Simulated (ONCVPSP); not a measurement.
# How the fcfact shapes an ONCV potential for Rh

Aim: generate and test one potential in full, then change the fcfact and see what happens to hardness, ghosts and transferability.

Method: ONCVPSP 4.0.1, PW91, scalar-relativistic.

2 further runs of the same task are left out: 2 set aside as unsound or not needed.

### 1 Settings

Typed settings, in words:

- element: rhodium (Rh, Z = 45)
- type: optimised norm-conserving Vanderbilt (ONCV)
- frozen core: [Ar] 3d10 4s2
- valence charge: 15
- reference configuration: 4p6 4d8 5s1
- partial waves: 5s: rc 2.40 bohr, ncon 4, nbas 8, qcut 2.2 1/bohr, 2 projectors, debl 2.7 Ha; 4p: rc 1.70 bohr, ncon 3, nbas 7, qcut 8.9 1/bohr, 2 projectors, debl 1.2 Ha; 4d: rc 1.40 bohr, ncon 4, nbas 9, qcut 8 1/bohr, 2 projectors, debl 2.6 Ha
- local potential: polynomial inside 1.00 bohr (lpopt 2, dvloc0 6 Ha)
- core correction: polynomial model core, fcfact 0.3

The nodes and maxima of the atom's own shells, from an earlier all-electron run, set the scale for the radii.

All-electron outer shells of the reference configuration (PW91, scalar-relativistic, ld1.x):

| shell | level (eV) | outermost node (bohr) | outermost maximum (bohr) |
| --- | --- | --- | --- |
| 4s | -82.56 | 0.47 | 0.88 |
| 4p | -50.48 | 0.47 | 0.94 |
| 4d | -6.00 | 0.46 | 1.14 |
| 5s | -4.36 | 1.19 | 2.63 |
| 5p | -0.91 | 1.35 | 3.88 |

### 2 The first potential

Contents of Rh.dat:

```
# ATOM AND REFERENCE CONFIGURATION
# atsym  z   nc   nv     iexc    psfile
  Rh 45.00    7    3  -109134      upf
#
#   n    l    f
    1    0    2.00
    2    0    2.00
    2    1    6.00
    3    0    2.00
    3    1    6.00
    3    2   10.00
    4    0    2.00
    4    1    6.00
    4    2    8.00
    5    0    1.00
#
# PSEUDOPOTENTIAL AND OPTIMIZATION
# lmax
    2
#
#   l,   rc,      ep,       ncon, nbas, qcut
    0    2.40    0.00    4    8    2.20
    1    1.70    0.00    3    7    8.90
    2    1.40    0.00    4    9    8.00
#
# LOCAL POTENTIAL
# lloc, lpopt,  rc(5),   dvloc0
    4    2    1.00    6.00
#
# VANDERBILT-KLEINMAN-BYLANDER PROJECTORs
# l, nproj, debl
    0    2    2.70
    1    2    1.20
    2    2    2.60
#
# MODEL CORE CHARGE
# icmod, fcfact, rcfact
    1    0.30    0.00
#
# LOG DERIVATIVE ANALYSIS
# epsh1, epsh2, depsh
   -3.00    5.00    0.02
#
# OUTPUT GRID
# rlmax, drl
    6.00    0.01
#
# TEST CONFIGURATIONS
# ncnf
    4
# nvcnf
#   n    l    f
    3
    4    1    6.00
    4    2    8.00
    5    0    0.00
#
    3
    4    1    6.00
    4    2    7.00
    5    0    0.00
#
    3
    4    1    6.00
    4    2    6.00
    5    0    0.00
#
    3
    4    1    6.00
    4    2    7.00
    5    0    1.00
#
```

Command:

```bash
$ oncvpsp.x < Rh.dat > Rh.out
```

The output, Rh.out (without the consistency checks and plot data):

```text
ONCVPSP  (Optimized Norm-Conservinng Vanderbilt PSeudopotential)
scalar-relativistic version 4.0.1

#   n    l    f        energy (Ha)
    1    0    2.00    -8.4677985E+02
    2    0    2.00    -1.2276581E+02
    2    1    6.00    -1.1003307E+02
    3    0    2.00    -2.1936111E+01
    3    1    6.00    -1.7750028E+01
    3    2   10.00    -1.1053428E+01
    4    0    2.00    -3.0340833E+00
    4    1    6.00    -1.8551283E+00
    4    2    8.00    -2.2035085E-01
    5    0    1.00    -1.6010637E-01

Reference configufation results
  iterations    30
  all-electron total energy (Ha)   -4.78489540D+03

Begin loop to  construct optimized pseudo wave functions
and semi-local pseudopoentials for all angular momenta

   Wellstate for l =  0  n =  7
     eigenvalue =   2.5399
     asymptotic potential =   3.0399
     half-point radius =  4.0049

Calculating optimized projector #   1

 for l=   0

    Fraction of norm inside rc  0.256710
    Optimizing pswf for qcut=   2.21 a_B^-1,  ecut=   2.44 Ha
    Residual kinetic energy error=  4.72D-03 Ha

    Energy error per electron        Cutoff
         Ha          eV             Ha
         0.01000     0.27211        1.92
         0.00100     0.02721        6.56
         0.00010     0.00272       25.28
         0.00001     0.00027       30.29

Calculating optimized projector #   2

 for l=   0

    Fraction of norm inside rc  0.151567
    Optimizing pswf for qcut=   2.21 a_B^-1,  ecut=   2.44 Ha
    Residual kinetic energy error=  3.01D-01 Ha

    Energy error per electron        Cutoff
         Ha          eV             Ha
         0.01000     0.27211        9.27
         0.00100     0.02721       29.14
         0.00010     0.00272       36.68
         0.00001     0.00027       40.87

WARNING wellstate: negative energy specified for n= 5 l=  1
WARNING scattering state with energy  0.25000000
WARNING will be used for the first projector

   Wellstate for l =  1  n =  5
     eigenvalue =   0.2500
     asymptotic potential =   0.7500
     half-point radius =  3.6017

Calculating optimized projector #   1

 for l=   1

    Fraction of norm inside rc  0.927984
    Optimizing pswf for qcut=   8.90 a_B^-1,  ecut=  39.62 Ha
    Residual kinetic energy error=  6.38D-08 Ha

    Energy error per electron        Cutoff
         Ha          eV             Ha
         0.01000     0.27211       12.70
         0.00100     0.02721       15.73
         0.00010     0.00272       19.17
         0.00001     0.00027       29.14

Calculating optimized projector #   2

 for l=   1

    Fraction of norm inside rc  0.078894
    Optimizing pswf for qcut=   8.90 a_B^-1,  ecut=  39.62 Ha
    Residual kinetic energy error=  3.90D-08 Ha

    Energy error per electron        Cutoff
         Ha          eV             Ha
         0.01000     0.27211       10.41
         0.00100     0.02721       13.91
         0.00010     0.00272       17.43
         0.00001     0.00027       29.22

   Wellstate for l =  2  n =  6
     eigenvalue =   2.3796
     asymptotic potential =   2.8796
     half-point radius =  3.5336

Calculating optimized projector #   1

 for l=   2

    Fraction of norm inside rc  0.486407
    Optimizing pswf for qcut=   8.01 a_B^-1,  ecut=  32.08 Ha
    Residual kinetic energy error=  7.46D-05 Ha

    Energy error per electron        Cutoff
         Ha          eV             Ha
         0.01000     0.27211       20.60
         0.00100     0.02721       26.36
         0.00010     0.00272       31.44
         0.00001     0.00027       98.85

Calculating optimized projector #   2

 for l=   2

    Fraction of norm inside rc  0.080667
    Optimizing pswf for qcut=   8.01 a_B^-1,  ecut=  32.08 Ha
    Residual kinetic energy error=  1.26D-04 Ha

    Energy error per electron        Cutoff
         Ha          eV             Ha
         0.01000     0.27211       20.71
         0.00100     0.02721       27.18
         0.00010     0.00272       32.62
         0.00001     0.00027       53.94

Construct Vanderbilt / Kleinmman-Bylander projectors

B matrix Hermiticity error, ll=   0
   1   2   -1.2526E-04

  Orthonormal projector coefficients  7.3085E+00  1.1170E+00

B matrix Hermiticity error, ll=   1
   1   2    2.5103E-04

  Orthonormal projector coefficients  9.2252E+00  1.1316E+00

B matrix Hermiticity error, ll=   2
   1   2   -2.6588E-04

  Orthonormal projector coefficients -2.7580E+00  5.9266E-01

Model core correction analysis
  based on d2Exc/dn_idn_j

d2excae - all-electron derivatives

   -2.816751D-02   -1.830618D-02   -1.853298D-03
   -1.835979D-02   -1.692472D-02   -3.809448D-03
   -2.034842D-03   -4.475752D-03   -3.594229D-03

d2excps - pseudofunction derivatives with no core correction

   -3.576472D-02   -2.161978D-02   -1.809283D-03
   -2.167481D-02   -1.902830D-02   -4.190120D-03
   -1.994867D-03   -4.871341D-03   -3.626386D-03

rms 2nd derivative error    3.062644E-03

Polynomial model core charge

d2excps - pseudofunction derivatives with core correction

   -2.745776D-02   -1.841783D-02   -1.703860D-03
   -1.847142D-02   -1.735211D-02   -4.089672D-03
   -1.885381D-03   -4.755985D-03   -3.575843D-03

rms 2nd derivative error    3.185739E-04

Pseudoatom total energy  -81.669621

Diagnostic tests using Vanderbilt-Kleinman-Bylander pseudopotentials
  1 or more projectors used as specified by nproj input data

   l    rcore       rmatch      e in        delta e   norm test  slope test

   0   2.4099603   2.4831319  -0.1601064  -0.0000003   1.0000076   0.9999979
   0   2.4099603   2.4831319   2.5398936   0.0000226   1.0001110   1.0001110

   1   1.7034407   1.7551608  -1.8551283   0.0000001   1.0001537   1.0001555
   1   1.7034407   1.7551608   0.2500000   0.0000321   1.0002938   1.0002938

   2   1.4066681   1.4493775  -0.2203509   0.0000071   1.0000973   1.0001259
   2   1.4066681   1.4493775   2.3796491   0.0000374   1.0003178   1.0003178

 Testing for bound ghosts
   n   l    E NL Schr. Eq   E Basis Diag.   E Cutoff

   1   0       -0.160107       -0.153546     44.80

   2   1       -1.855128       -1.855074     77.24

   3   2       -0.220344       -0.208908    223.68

 Testing for highly-localized positive-energy ghosts
       l    <radius>/rc     E Basis Diag.   E Cutoff

       0        0.322598        1.283945     44.80  WARNING - GHOST(+)

Test configuration 0

   n   l     f        eae           eps        diff
   1   0  2.0000 -846.77984660
   2   0  2.0000 -122.76581317
   2   1  6.0000 -110.03307264
   3   0  2.0000  -21.93611094
   3   1  6.0000  -17.75002776
   3   2 10.0000  -11.05342770
   4   0  2.0000   -3.03408330
   4   1  6.0000   -1.85512830   -1.85512824    6.02D-08
   4   2  8.0000   -0.22035085   -0.22034371    7.14D-06
   5   0  1.0000   -0.16010637   -0.16010670   -3.30D-07

    Total energies and differences
      AE_ref= -4.78489540D+03  AE_tst= -4.78489540D+03  dif=  0.00D+00
      PS_ref= -8.16696205D+01  PS_tst= -8.16696205D+01  dif=  1.71D-13
      PSP excitation error= -1.71D-13

Test configuration 1

   n   l     f        eae           eps        diff
   1   0  2.0000 -847.06230378
   2   0  2.0000 -123.04414725
   2   1  6.0000 -110.31164868
   3   0  2.0000  -22.21575418
   3   1  6.0000  -18.02965778
   3   2 10.0000  -11.33271110
   4   0  2.0000   -3.31733661
   4   1  6.0000   -2.13964081   -2.13764613    1.99D-03
   4   2  8.0000   -0.50177787   -0.50135182    4.26D-04

    Total energies and differences
      AE_ref= -4.78489540D+03  AE_tst= -4.78461889D+03  dif=  2.77D-01
      PS_ref= -8.16696205D+01  PS_tst= -8.13927224D+01  dif=  2.77D-01
      PSP excitation error= -3.91D-04

Test configuration 2

   n   l     f        eae           eps        diff
   1   0  2.0000 -847.55959776
   2   0  2.0000 -123.54565146
   2   1  6.0000 -110.81284757
   3   0  2.0000  -22.71497503
   3   1  6.0000  -18.52887916
   3   2 10.0000  -11.83241340
   4   0  2.0000   -3.80511695
   4   1  6.0000   -2.62117598   -2.61951347    1.66D-03
   4   2  7.0000   -0.94876487   -0.94835105    4.14D-04

    Total energies and differences
      AE_ref= -4.78489540D+03  AE_tst= -4.78389920D+03  dif=  9.96D-01
      PS_ref= -8.16696205D+01  PS_tst= -8.06734614D+01  dif=  9.96D-01
      PSP excitation error=  3.55D-05

Test configuration 3

   n   l     f        eae           eps        diff
   1   0  2.0000 -848.13743359
   2   0  2.0000 -124.12963333
   2   1  6.0000 -111.39648233
   3   0  2.0000  -23.29291984
   3   1  6.0000  -19.10681810
   3   2 10.0000  -12.41131660
   4   0  2.0000   -4.35945221
   4   1  6.0000   -3.16624917   -3.16590228    3.47D-04
   4   2  6.0000   -1.45485501   -1.45497816   -1.23D-04

    Total energies and differences
      AE_ref= -4.78489540D+03  AE_tst= -4.78270188D+03  dif=  2.19D+00
      PS_ref= -8.16696205D+01  PS_tst= -7.94762306D+01  dif=  2.19D+00
      PSP excitation error=  1.29D-04

Test configuration 4

   n   l     f        eae           eps        diff
   1   0  2.0000 -847.21618044
   2   0  2.0000 -123.20708578
   2   1  6.0000 -110.47399083
   3   0  2.0000  -22.37568846
   3   1  6.0000  -18.18961296
   3   2 10.0000  -11.49346633
   4   0  2.0000   -3.46492100
   4   1  6.0000   -2.28083760   -2.28213366   -1.30D-03
   4   2  7.0000   -0.61588786   -0.61637697   -4.89D-04
   5   0  1.0000   -0.44819276   -0.44744113    7.52D-04

    Total energies and differences
      AE_ref= -4.78489540D+03  AE_tst= -4.78448421D+03  dif=  4.11D-01
      PS_ref= -8.16696205D+01  PS_tst= -8.12582319D+01  dif=  4.11D-01
      PSP excitation error= -2.04D-04
```

It took 3.4 s on 1 thread, shared host.

The projector energies used in the p channel were -1.855, 0.250 Ha; the program set a typed value aside.

All-electron and pseudo partial waves u(r) = r·R(r), from the program's wave files:

```
r (bohr)    5s AE   5s PS
   0.120  -0.0912  0.0122
   0.240   0.1427  0.0240
   0.360   0.1280  0.0360
   0.480  -0.0424  0.0498
   0.600  -0.1942  0.0673
   0.720  -0.2650  0.0899
   0.840  -0.2568  0.1175
   0.960  -0.1929  0.1488
   1.080  -0.0979  0.1824
   1.200   0.0092  0.2177
   1.320   0.1159  0.2555
   1.440   0.2150  0.2971
   1.560   0.3029  0.3434
   1.680   0.3782  0.3932
   1.800   0.4408  0.4436
   1.920   0.4915  0.4905
   2.040   0.5312  0.5302
   2.160   0.5613  0.5609
   2.280   0.5828  0.5828
   2.400   0.5970  0.5970
   2.520   0.6048  0.6048
   2.640   0.6073  0.6073
   2.760   0.6052  0.6052
   2.880   0.5993  0.5993
   3.000   0.5902  0.5902
   3.120   0.5786  0.5786
```

Densities times 4π (e/bohr³); a dash where the program caps the true core:

```
r (bohr)  pseudo valence  true core  model core
   0.120          0.8901          –       53.13
   0.360            7.12          –       44.12
   0.600            14.2      39.91       21.89
   0.840           14.87      6.402       6.378
   1.080           10.17       2.05        2.05
   1.320           5.479      0.663       0.663
   1.560           2.754     0.1978      0.1978
   1.800           1.414     0.0562      0.0562
   2.040          0.7713    0.01561     0.01561
   2.280           0.447   0.004294    0.004294
   2.520          0.2726   0.001178    0.001178
   2.760          0.1729  0.0003235   0.0003235
   3.000           0.113  8.906e-05   8.906e-05
```

### 3 Transferability, from the output's test configurations

The tests as a table, with energies relative to 4p6 4d8 5s1.

| valence configuration | charge | ΔE all-electron (eV) | error AE − PS (meV) |
| --- | --- | --- | --- |
| 4p6 4d8 5s0 | +1 | 7.524 | -11 |
| 4p6 4d7 5s0 | +2 | 27.108 | +1.0 |
| 4p6 4d6 5s0 | +3 | 59.689 | +3.5 |
| 4p6 4d7 5s1 | +1 | 11.189 | -5.6 |

### 4 Logarithmic derivatives

Taken from the files of the generation run. The phase is arctan(r·R′/R) of the radial function R, unwrapped, with energies in Ha. A pole is an energy at which the radial function vanishes at the test radius. The pseudo phase is shifted by a multiple of π to meet the all-electron one at the reference energy. Levels narrower than the energy grid can be missing from the poles. The last column is the largest difference on the grid between −0.5 and +0.5 Ha.

| channel | radius (bohr) | reference (Ha) | poles AE | poles PS | window around the reference with phases within 0.05 rad (Ha) | largest difference near zero (rad) |
| --- | --- | --- | --- | --- | --- | --- |
| s | 2.44 | -0.16 | 1.41 | 1.19, 1.49 | -2.9 to 1.2 | 0.004 |
| p | 1.72 | -1.86 | -1.40 | -1.40 | the whole range | 0.000 |
| d | 1.42 | -0.22 | 1.97 | 1.97 | the whole range | 0.000 |

Phases (rad) along the scan:

```
E (Ha)    s AE    s PS    d AE    d PS
 -2.98   1.440   1.346   1.063   1.063
 -2.54   1.333   1.318   0.969   0.968
 -2.10   1.288   1.278   0.820   0.819
 -1.66   1.222   1.214   0.563   0.563
 -1.22   1.104   1.097   0.114   0.114
 -0.78   0.821   0.813  -0.476  -0.476
 -0.34  -0.099  -0.101  -0.922  -0.922
  0.10  -1.058  -1.060  -1.179  -1.179
  0.54  -1.361  -1.366  -1.330  -1.330
  0.98  -1.491  -1.504  -1.430  -1.430
  1.42  -1.572  -4.692  -1.502  -1.502
  1.86  -1.639  -4.778  -1.558  -1.558
  2.30  -1.714  -4.855  -1.607  -1.607
  2.74  -1.828  -4.969  -1.652  -1.652
  3.18  -2.106  -5.240  -1.697  -1.697
  3.62  -3.280  -6.375  -1.745  -1.745
  4.06  -4.245  -7.380  -1.801  -1.801
  4.50  -4.472  -7.619  -1.871  -1.871
  4.94  -4.565  -7.718  -1.967  -1.967
```

### 5 Convergence and ghost test

From the same output: the cutoffs (Ha) at which the residual kinetic energy of the hardest occupied pseudo-wave falls to 1 and 0.1 mHa per electron are 26 Ha and 31 Ha.

The program's own ghost test: no bound ghost flagged; GHOST(+) flagged for s at 34.9 eV.

Cutoff (Ha) at which the first wave of each channel reaches a given error (Ha per electron):

```
  error     s     p     d
1.0e-02   1.9  12.7  20.6
3.2e-03   2.8  14.3  23.7
1.0e-03   6.6  15.7  26.4
3.2e-04  15.0  17.1  29.0
1.0e-04  25.3  19.2  31.4
3.2e-05  28.2  25.4  43.6
1.0e-05  30.3  29.1  98.9
```

(Part 1 of 2 ends here.)
